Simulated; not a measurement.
# AlBrH2OS: atomisation energy from a Python script

How much energy holds AlBrH2OS together? The task is an atomisation energy, for AlBrH2OS. SMILES: [OH][Al]([SH])[Br].

Program: an electronic-structure code, driven from Python. Level of theory: r2SCAN0/6-31G*. These are calculated values, not measurements.

**1. The structure**

Bond lengths: O1–Al2 1.808 Å, Al2–S3 2.238 Å, Al2–Br4 2.295 Å, O1–H5 1.007 Å, S3–H6 1.420 Å. Angles: O1–Al2–S3 118.5°, O1–Al2–Br4 122.0°, S3–Al2–Br4 119.5°, Al2–O1–H5 105.3°, Al2–S3–H6 92.8°.

No structure file is read: the coordinates are typed or built in the script.

**2. The code**

albrh2os.py reads:

```python
# -*- coding: utf-8 -*-
"""Atomisation energy of AlBrH2OS at the given geometry."""

from collections import Counter
import logging
import sys

import dft as az

logging.basicConfig(stream=sys.stdout, format="%(levelname)s:%(name)s:%(message)s")
logger = logging.getLogger("dft_job")
logger.setLevel(logging.INFO)


def single_point(molecule, charge=0, unpaired=0):
    calc = molecule.calculation().basis(gaussian="6-31G*").functional("r2scan0")
    if charge:
        calc = calc.charge(charge)
    if unpaired:
        calc = calc.spin("collinear", total=unpaired)
    report = calc.run(threads=1).report
    if report["published_state_doubts"]:
        print("  doubts:", report["published_state_doubts"])
    return report["free_energy_ev"]

molecule = (
    az.Crystal.molecule()
    .atom("O", [0.2753, 1.2014, -1.3091])
    .atom("Al", [-0.2509, -0.2615, -0.3861])
    .atom("S", [1.2803, -1.3857, 0.7968])
    .atom("Br", [-2.4241, -0.9994, -0.4113])
    .atom("H", [0.1006, 1.9804, -0.6948])
    .atom("H", [1.0609, -0.5992, 1.9584])
)

# Hund ground states
unpaired = {"O": 2, "Al": 1, "S": 2, "Br": 1, "H": 1}
counts = Counter(site.symbol for site in molecule.cartesian_sites)
atom_energy = {s: single_point(az.Crystal.molecule().atom(s, (0, 0, 0)), 0, unpaired[s]) for s in counts}
whole = single_point(molecule, 0, 0)
for s, e in atom_energy.items():
    logger.info(f"{s:2s} x{counts[s]}  {e:14.5f} eV")
logger.info(f"AlBrH2OS: {whole:.5f} eV")
split = sum(counts[s] * e for s, e in atom_energy.items()) - whole
logger.info(f"atomisation energy (no zero-point term): {23.060548 * split:.1f} kcal/mol, {split / sum(counts.values()):.3f} eV an atom")
```

**3. Launch**

The run is started by

```sh
python albrh2os.py
```

Standard output:

```text
INFO:dft_job:O  x1     -2041.46916 eV
INFO:dft_job:Al x1     -6593.60203 eV
INFO:dft_job:S  x1    -10831.69893 eV
INFO:dft_job:Br x1    -70036.30508 eV
INFO:dft_job:H  x2       -13.55743 eV
INFO:dft_job:AlBrH2OS: -89549.27505 eV
INFO:dft_job:atomisation energy (no zero-point term): 440.1 kcal/mol, 3.181 eV an atom
```

Wall time 10 s (1 thread of Arm Neoverse V1, shared host); peak memory 0.27 GiB.

Lines on the test bed's own set-up are left out of the output.

A comment line of the script is reworded here; the code is as run.

**4. The runs side by side**

From the records of these 6 runs:

```
run    system  unpaired or total moment  energy (eV)  <S²>  SCF cycles  CPU time (s)
  1         O                         2   -2041.4692  2.00          12          0.46
  2        Al                         1   -6593.6020  0.76          12          0.72
  3         S                         2  -10831.6989  2.00          13          0.69
  4        Br                         1  -70036.3051  0.75          13           1.2
  5         H                         1     -13.5574  0.75           8          0.29
  6  AlBrH2OS                   not set  -89549.2751  0.00          17           6.5
```

Totals carry meaning only in balanced differences at one level of theory.

**5. Outcome**

| quantity | value |
| --- | --- |
| atomisation energy, no zero point | 440.1 kcal/mol |
| runs compared | 6 |

In words: Zero-point motion and spin-orbit terms of the atoms are left out, and both would lower it. 440.1 kcal/mol from the electronic energies, without the zero-point term. Notes:
- The geometry is a force-field or estimated start, not a minimum of this method, and the basis set is short of its limit. All parts are taken at fixed geometry, without zero-point energy.
- The spin-orbit lowering of heavy atoms is left out.
